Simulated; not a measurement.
# FeCo3: what a guessed cell relaxes into, part 3 of 3

The task: take a trial cell of FeCo3 to zero force and stress.

DFT PBE, scalar-relativistic, plane waves, PAW.

## Step 4: Final relaxation

The end of the coarse run is made exact in the group found at a tolerance of 0.06 Å and reduced to its primitive cell.

The input, input.yaml:

```yaml
crystal:
  lattice:
    - [4.0522065168, 0.0, 0.0]
    - [-2.0261032584, 3.5093137849, 0.0]
    - [0.0, 0.0, 4.4309474477]
  atoms:
    - { symbol: Fe, position: [0.0, 0.0, 0.0], spin: -3.44 }
    - { symbol: Co, position: [0.3333333333, 0.6666666667, 0.5], spin: -1.88 }
    - { symbol: Co, position: [0.6666666667, 0.3333333333, 0.5], spin: -1.88 }
    - { symbol: Co, position: [0.0, 0.0, 0.5], spin: -1.88 }
basis:
  ecutwfc: 420
kpoints:
  mp_grid: { grid: [12, 12, 10] }
hamiltonian:
  xc: pbe
scf:
  occupations: { method: gaussian, width: 0.1 }
output:
  forces: true
  stress: true
  eigenvalues: true
  populations: true
magnetization:
  spin_polarized: true
relax:
  adjacent_minimum: "off"
  f_tol: 0.01
  max_steps: 80
  cell: { stress_tol: 0.05 }
```

Command:

```
$ dft run input.yaml --threads 1 --pin off --max-ram 2560MiB --backend cpu --events-out ev --progress --plain --runs-dir out
```

Log:

```text
Warning: RAYON_NUM_THREADS=1 ignored (pool sized by the plan → 1); use --threads N
Engine: dft, aarch64-unknown-linux-gnu
Pseudopotentials: kind: paw
Pseudopotential: Fe, paw, valence charge 16, recommended cutoff 420 eV (normal), Fe.paw
Pseudopotential: Co, paw, valence charge 17, recommended cutoff 420 eV (normal), Co.paw
Functional definition: PBE
  parameter kappa = 0.804
  parameter beta = 0.06672455060314922
  exchange = pbe_x(kappa = kappa, mu = beta*pi^2/3)
  correlation = pbe_c(beta = beta)
Crystal: 4 atoms, lattice volume = 63.010 Å³
Basis set: ecut = 420 eV, 1215 PW (Γ), exchange–correlation on 60×60×60 points (8 copies of the dense FFT grid, shifted against one another)
Bands: 46, of which v1, the nominal top of the filled ones, is band 34 counted from 1 (33 counted from 0)
Symmetry: 24 space group operations
Space group: P6/mmm (ITA 191), of the structure as read, at distance tolerance 4.0e-5 Å
Magnetic group: BNS 191.233 (UNI 1463), of the structure as read, at distance tolerance 4.0e-5 Å
k-points: 114 of 1440
Non-local potential: Fe, projectors of the file, l = 0: 3, l = 1: 2, l = 2: 3, l = 3: 1
Non-local potential: Co, projectors of the file, l = 0: 3, l = 1: 2, l = 2: 3, l = 3: 1
PAW form: soft (Blöchl's): semilocal exchange-correlation on the pseudo side does not see the compensation charge
PAW one-centre angular grid: Fe, 590 points (default); XC on 64 Gauss nodes
PAW one-centre angular grid: Co, 590 points (default); XC on 64 Gauss nodes
Initial density: superposition of atomic densities (chi_scale 0.1, normalization cell)
Starting moments: Σ|m| = 9.08 μB on 4 of 4 sites
Initial wavefunctions: pseudopotential atomic-orbital guess
Functional: x = pbe(κ = 0.804, μ = 0.2195149727645171), c = pbe(β = 0.06672455060314922)
SCF iter   1: F=—  HF=-19853.210723 eV  |F-HF|=—  |Δ(HF+E_count)|=         —  Δρ=6.46e-2 (↑6.46e-2 ↓2.30e-2)  dr2=3.30e0  dr2_m=6.70e-1  M=-8.825 μB ∫|m|=9.079 μB  β_m=0.30  ethr=3.10e-3  ⟨swp⟩=5.7  Hψ=36071  notcnv=0  defer=83
Mixer restart at iter 1: flushing history
preconditioner: auto → Kerker (q_TF=auto, 2.756 Å⁻¹)  [metal: Δε(μ)=0.001 eV  Ē_g=7.225 eV  σ=0.100 eV  W_gap=0.00  n_scr=20 (ndim 8)  ℏωp=27.7 eV  f_vac=0.013  D(μ)=4.04/eV (n_scr^D=40)]
spin=Collinear: Kerker preconditioning applied to the charge; magnetization (m = ρ↑ − ρ↓) channel mixes plain (no charge-response kernel on spin).
SCF iter   2: F=—  HF=-19853.232448 eV  |F-HF|=—  |Δ(HF+E_count)|=   2.17e-2  Δρ=3.82e-2 (↑3.82e-2 ↓2.41e-2)  dr2=2.45e0  dr2_m=3.83e-1  M=-8.729 μB ∫|m|=9.072 μB  β_m=0.49  ethr=3.10e-3  ⟨swp⟩=2.0  Hψ=14180  notcnv=0  defer=823
SCF iter   3: F=—  HF=-19854.580865 eV  |F-HF|=—  |Δ(HF+E_count)|=    1.35e0  Δρ=2.23e-2 (↑2.23e-2 ↓2.01e-2)  dr2=1.89e0  dr2_m=1.11e-1  M=-8.565 μB ∫|m|=9.022 μB  β_m=0.75  ethr=3.10e-3  ⟨swp⟩=2.0  Hψ=12397  notcnv=0  defer=841
SCF iter   4: F=—  HF=-19855.345267 eV  |F-HF|=—  |Δ(HF+E_count)|=   7.64e-1  Δρ=1.68e-2 (↑1.68e-2 ↓1.42e-2)  dr2=9.16e-1  dr2_m=8.81e-3  M=-8.290 μB ∫|m|=8.896 μB  β_m=0.77  ethr=2.81e-3  ⟨swp⟩=2.3  Hψ=14260  notcnv=0  defer=838
SCF iter   5: F=—  HF=-19855.163403 eV  |F-HF|=—  |Δ(HF+E_count)|=   1.82e-1  Δρ=1.90e-2 (↑1.90e-2 ↓1.05e-2)  dr2=3.65e-1  dr2_m=1.62e-2  M=-8.207 μB ∫|m|=8.810 μB  β_m=0.71  ethr=1.37e-3  ⟨swp⟩=2.4  Hψ=15627  notcnv=0  defer=833
SCF iter   6: F=—  HF=-19855.203228 eV  |F-HF|=—  |Δ(HF+E_count)|=   3.98e-2  Δρ=1.11e-2 (↑1.11e-2 ↓6.05e-3)  dr2=9.87e-2  dr2_m=1.14e-2  M=-8.239 μB ∫|m|=8.842 μB  β_m=0.86  ethr=5.45e-4  ⟨swp⟩=2.2  Hψ=17093  notcnv=0  defer=855
SCF iter   7: F=—  HF=-19855.217224 eV  |F-HF|=—  |Δ(HF+E_count)|=         —  Δρ=5.86e-3 (↑5.85e-3 ↓5.86e-3)  dr2=4.42e-2  dr2_m=2.77e-3  M=-8.282 μB ∫|m|=8.903 μB  β_m=0.86  ethr=1.47e-4  ⟨swp⟩=2.1  Hψ=20304  notcnv=0  defer=848
Mixer restart at iter 7: flushing history
SCF iter   8: F=—  HF=-19855.226995 eV  |F-HF|=—  |Δ(HF+E_count)|=   9.77e-3  Δρ=9.31e-3 (↑9.31e-3 ↓7.47e-3)  dr2=1.00e-1  dr2_m=1.11e-3  M=-8.287 μB ∫|m|=8.913 μB  β_m=0.50  ethr=6.60e-5  ⟨swp⟩=2.0  Hψ=20951  notcnv=0  defer=842
SCF iter   9: F=—  HF=-19855.211659 eV  |F-HF|=—  |Δ(HF+E_count)|=   1.53e-2  Δρ=1.79e-3 (↑1.79e-3 ↓1.75e-3)  dr2=5.32e-3  dr2_m=2.05e-4  M=-8.285 μB ∫|m|=8.911 μB  β_m=0.81  ethr=6.60e-5  ⟨swp⟩=2.0  Hψ=16913  notcnv=0  defer=839
SCF iter  10: F=—  HF=-19855.211090 eV  |F-HF|=—  |Δ(HF+E_count)|=   5.70e-4  Δρ=5.36e-4 (↑5.21e-4 ↓5.36e-4)  dr2=8.55e-4  dr2_m=3.71e-5  M=-8.286 μB ∫|m|=8.915 μB  β_m=0.88  ethr=7.94e-6  ⟨swp⟩=2.0  Hψ=15588  notcnv=0  defer=839
SCF iter  11: F=—  HF=-19855.211243 eV  |F-HF|=—  |Δ(HF+E_count)|=   1.54e-4  Δρ=9.98e-4 (↑9.98e-4 ↓8.89e-4)  dr2=1.17e-3  dr2_m=1.01e-5  M=-8.287 μB ∫|m|=8.917 μB  β_m=0.68  ethr=1.28e-6  ⟨swp⟩=2.0  Hψ=17967  notcnv=0  defer=839
SCF iter  12: F=—  HF=-19855.211059 eV  |F-HF|=—  |Δ(HF+E_count)|=   1.85e-4  Δρ=3.32e-4 (↑3.32e-4 ↓1.62e-4)  dr2=7.22e-5  dr2_m=1.24e-5  M=-8.288 μB ∫|m|=8.919 μB  β_m=0.76  ethr=1.28e-6  ⟨swp⟩=2.0  Hψ=17903  notcnv=0  defer=839
SCF iter  13: F=—  HF=-19855.211072 eV  |F-HF|=—  |Δ(HF+E_count)|=   1.36e-5  Δρ=3.12e-4 (↑3.12e-4 ↓1.19e-4)  dr2=9.16e-5  dr2_m=7.49e-6  M=-8.288 μB ∫|m|=8.919 μB  β_m=0.73  ethr=1.08e-7  ⟨swp⟩=2.0  Hψ=15249  notcnv=0  defer=839
SCF iter  14: F=—  HF=-19855.211072 eV  |F-HF|=—  |Δ(HF+E_count)|=   6.56e-7  Δρ=8.46e-5 (↑8.46e-5 ↓4.14e-5)  dr2=8.97e-6  dr2_m=5.23e-7  M=-8.288 μB ∫|m|=8.919 μB  β_m=0.75  ethr=1.08e-7  ⟨swp⟩=2.0  Hψ=15023  notcnv=0  defer=839
SCF iter  15: F=—  HF=-19855.211073 eV  |F-HF|=—  |Δ(HF+E_count)|=   8.66e-7  Δρ=2.82e-5 (↑2.82e-5 ↓1.02e-5)  dr2=4.69e-7  dr2_m=1.28e-7  M=-8.288 μB ∫|m|=8.919 μB  β_m=0.87  ethr=1.34e-8  ⟨swp⟩=2.1  Hψ=13886  notcnv=0  defer=839
SCF iter  16: F=—  HF=-19855.211073 eV  |F-HF|=—  |Δ(HF+E_count)|=   3.07e-7  Δρ=1.59e-5 (↑1.59e-5 ↓7.33e-6)  dr2=2.54e-7  dr2_m=1.30e-8  M=-8.288 μB ∫|m|=8.919 μB  β_m=0.94  ethr=7.00e-10  ⟨swp⟩=2.0  Hψ=14084  notcnv=0  defer=839
SCF iter  17: F=—  HF=-19855.211073 eV  |F-HF|=—  |Δ(HF+E_count)|=   6.42e-9  Δρ=9.82e-6 (↑9.82e-6 ↓5.58e-6)  dr2=9.89e-8  dr2_m=3.62e-9  M=-8.288 μB ∫|m|=8.919 μB  β_m=0.91  ethr=3.79e-10  ⟨swp⟩=2.1  Hψ=14203  notcnv=0  defer=839
SCF iter  18: F=-19855.211073 eV  HF=-19855.211073 eV  |F-HF|=7.28e-9  |Δ(HF+E_count)|=   4.63e-9  Δρ=3.55e-6 (↑3.55e-6 ↓1.25e-6)  dr2=8.72e-9  dr2_m=1.61e-9  M=-8.288 μB ∫|m|=8.919 μB  ethr=1.48e-10  ⟨swp⟩=8.3  Hψ=42377  notcnv=0
SCF 1 converged in 18 iterations: F = -19855.211073 eV  dr2 = 8.72e-9
relax step   1: F+E_penalty+E_count = -19855.21107289 eV  Δ(F+E_penalty+E_count) = +0.000e0 eV  max|allowed force component| = 2.804e-17 eV/Å  Δτ_max = 0.0000 Å  P = +0.037 GPa  Ω = 63.010 Å³  (18 SCF iters, dr2 threshold 1.00e-7 eV, accepted)
[... 16 lines left out ...]
relax step   2: F+E_penalty+E_count = -19855.21115744 eV  Δ(F+E_penalty+E_count) = -8.455e-5 eV  max|allowed force component| = 4.597e-17 eV/Å  Δτ_max = 0.0000 Å  P = +0.023 GPa  Ω = 63.005 Å³  energy of the carried Pulay correction = +4.511e-6 eV  (9 SCF iters, dr2 threshold 1.95e-7 eV, accepted)
[... 13 lines left out ...]
relax step   3: F+E_penalty+E_count = -19855.21118835 eV  Δ(F+E_penalty+E_count) = -3.091e-5 eV  max|allowed force component| = 3.007e-17 eV/Å  Δτ_max = 0.0000 Å  P = -0.001 GPa  Ω = 63.004 Å³  energy of the carried Pulay correction = +5.762e-6 eV  (10 SCF iters, dr2 threshold 4.99e-8 eV, accepted)
[... 11 lines left out ...]
relax step   4: F+E_penalty+E_count = -19855.21118566 eV  Δ(F+E_penalty+E_count) = +2.694e-6 eV  max|allowed force component| = 3.007e-17 eV/Å  Δτ_max = 0.0000 Å  P = -0.001 GPa  Ω = 63.004 Å³  stress off target by 1.71e-3 GPa  SCF on the basis re-selected at this cell (its energy is not comparable with the rows above)  (7 SCF iters)
basis re-selected at this cell: Δ(F+E_penalty+E_count) = +2.694e-6 eV, ΔP = -0.000 GPa vs the last step (what re-selecting the basis moved, of the pressure what is left beyond the Pulay correction that the steps carried, after the strain that the cell walked since its last selection, with what the two solves' SCF thresholds leave and, on support functions, any second-order correction that the steps lacked; it is no measure of the basis error at this ecutwfc). This SCF's stress stands 1.71e-3 GPa from its target on what of the cell is left free (relax.cell.stress_tol is 5.00e-2 GPa) and its largest allowed force component is 3.01e-17 eV/Å (relax.f_tol is 1.00e-2 eV/Å): within both
SCF converged after 7 iterations
Magnetization: -8.2883 μB (29.3558 up, 37.6442 down)
Absolute magnetization: 8.9216 μB (∫|ρ↑−ρ↓|, with the PAW one-centre terms)
Spin contamination: 0.1787 ħ² per cell (⟨S²⟩ above its minimum at these occupations)
Per-site moments (μB) at R_I (Å): [(-3.137078621397133, 0.9127739515670806), (-1.802014924893714, 0.9656010792796914), (-1.802014924893714, 0.9656010792796914), (-1.6026615538053581, 0.9127739515670806)]
Free energy (F): -19855.211186 eV
Harris-Foulkes:  -19855.211186 eV  (|F-HF|=2.18e-11)
Internal energy: -19855.188433 eV  (E = F + TS)
E sigma→0 (E₀):  -19855.199809 eV
Entropy (-TS):   -0.022753 eV (-5.688 meV/atom)
Fermi energy:    12.030808 eV
--- Per-component energies (eV) ---
  E_band       = -1399.566341
  E_kinetic    = 1703.620248
  E_local      = -14439.661233  (includes V_loc(G=0)·N_el)
  E_nonlocal   = 1593.674995
  E_hartree    = 6141.091567
  E_xc         = -588.708557
  E_vxc        = -758.870963  (∫ρ·V_xc dr)
  E_paw        = -5920.946740  (= ΣΔE_a)
  E_vpaw       = -1780.514139  (= ΣTr[D̂ρ^β])
  E_aug_tail   = 0.001077  (compensation charges beyond the density's cutoff)
  E_ewald      = -8344.259790
  E_smearing   = -0.022753  (= −TS)
  E_closure    = 0.000000  (closes the sum)
  Σ components = -19855.211186   (vs F -19855.211186, Δ=0.00e0)
--- Forces (eV/Å), atoms counted from 1 ---
  atom   1  Fe     0.00000000     0.00000000     0.00000000
  atom   2  Co    -0.00000000     0.00000000    -0.00000000
  atom   3  Co     0.00000000    -0.00000000     0.00000000
  atom   4  Co     0.00000000     0.00000000     0.00000000
  max |Σ_I F_I| component: 9.25e-18 eV/Å
--- Stress (GPa, compression-positive) ---
       -0.000533      -0.000000       0.000000
       -0.000000      -0.000533      -0.000000
        0.000000      -0.000000      -0.001709
  P = ⅓ Tr σ = -0.0009 GPa (-0.009 kbar)
--- Band table (eV; the first three rows and the last of 228) ---
  k-point 0 ↑: bands = ["-82.0907", "-81.9581", "-81.9127", "-73.6264", "-45.4863", "-45.4863", "-45.4550", "-45.4417", "-45.4417", "-45.1464", "-45.1238", "-45.1238", "-45.1004", "-39.7652", "-39.7652", "-39.7105", "4.6204", "8.6697", "9.8550", "9.8550", "9.9952", "10.1470", "10.1470", "10.2153", "10.2153", "11.0426", "11.0426", "11.0736", "11.0736", "12.0390", "12.3015", "12.3015", "12.3105", "12.8028", "12.8028", "13.3902", "13.4378", "13.4378", "17.8847", "18.4775", "18.4775", "19.9799", "19.9799", "21.0141", "21.7710", "24.2678"]
[... 3 lines left out ...]
--- Relaxed structure (3 steps of the walk, 3 accepted, 1 SCFs on fresh bases) ---
  F+E_penalty+E_count = -19855.21118566 eV   max|allowed force component| = 3.007e-17 eV/Å   (the final SCF, on the basis selected at the relaxed cell)
  cell:  # Å, volume = 63.0041 Å³
    - [4.054473040377622, 9.806151604568877e-35, 6.537434403045918e-35]
    - [-2.027236520188811, 3.5112766519261505, -4.2476053839736807e-20]
    - [1.4296916093842095e-34, -5.363132905315773e-20, 4.425570674264633]
  atoms:
    - { symbol: Fe, position: [3.0655453041706146e-36, -4.2875412723717175e-37, 0.0] }
    - { symbol: Co, position: [0.33333333333333326, 0.6666666666666666, 0.5] }
    - { symbol: Co, position: [0.6666666666666667, 0.33333333333333326, 0.5] }
    - { symbol: Co, position: [-3.76158192263132e-36, 1.504632769052528e-36, 0.5] }
--- Löwdin populations: 4 sites ---
  site symbol       q [e]    m [muB]
     0     Fe     15.5743    -3.3507
     1     Co     16.8204    -1.8049
     2     Co     16.8204    -1.8049
     3     Co     16.9751    -1.6046
  spilling = 0.012087 (of n_electrons = 67.000000)
```

Wall time 3.6 min (1 thread of Arm Neoverse V2, shared host); peak memory 0.72 GiB.

The steps of the relaxation:

```csv
step,energy from step 1 (eV/cell),largest force component (eV/Å),pressure (GPa),volume (Å³)
1,0.0000,0.0000,0.04,63.01
2,-0.0001,0.0000,0.02,63.00
3,-0.0001,0.0000,0.00,63.00
4,-0.0001,0.0000,0.00,63.00
```

Step 1 is the start. Step 4 repeats the geometry before it on a plane-wave basis chosen anew for that cell, so its energy need not be comparable with the rows above.

|  | before | after | change |
| --- | --- | --- | --- |
| a (Å) | 4.052 | 4.054 | +0.1 % |
| b (Å) | 4.052 | 4.054 | +0.1 % |
| c (Å) | 4.431 | 4.426 | -0.1 % |
| volume (Å³/atom) | 15.75 | 15.75 | 0.0 % |
| shortest distance (Å) | 2.215 | 2.213 | -0.1 % |
| space group (0.01 Å) | P6/mmm | P6/mmm | same |

The run keeps the 24 symmetry operations of the start, so it could not have lowered the symmetry.

Per atom:

```tsv
atom	moment in the atom's sphere (μB)	Löwdin electrons
Fe1	-3.14	15.57
Co2	-1.80	16.82
Co3	-1.80	16.82
Co4	-1.60	16.98
```

The Löwdin counts miss 0.81 of the 67 electrons, which the atomic orbitals do not span, so they are no charges.

## Step 5: Summary of results

The summary covers parts 1 to 3. Changes of volume or cell count from the first structure of part 1.

```
                              quantity                                                                       value
symmetry at the end (tolerance 0.05 Å)                                                space group P6/mmm (No. 191)
                     conventional cell  a = 4.054 Å, b = 4.054 Å, c = 4.426 Å, α = 90.00°, β = 90.00°, γ = 120.00°
                                volume                                                               15.75 Å³/atom
              energy over the elements                                                               +0.94 eV/atom
                       gap on the mesh                                                                none (metal)
                          total moment                                                               -8.29 μB/cell
```

The space group P6/mmm (No. 191) is kept, and the volume per atom grows by 23.8 % from the first guess. The formation energy is positive, so the separate elements lie lower. No finished test with a distortion of lower symmetry is shown, so the end may be a saddle point. Other magnetic orders were not searched.
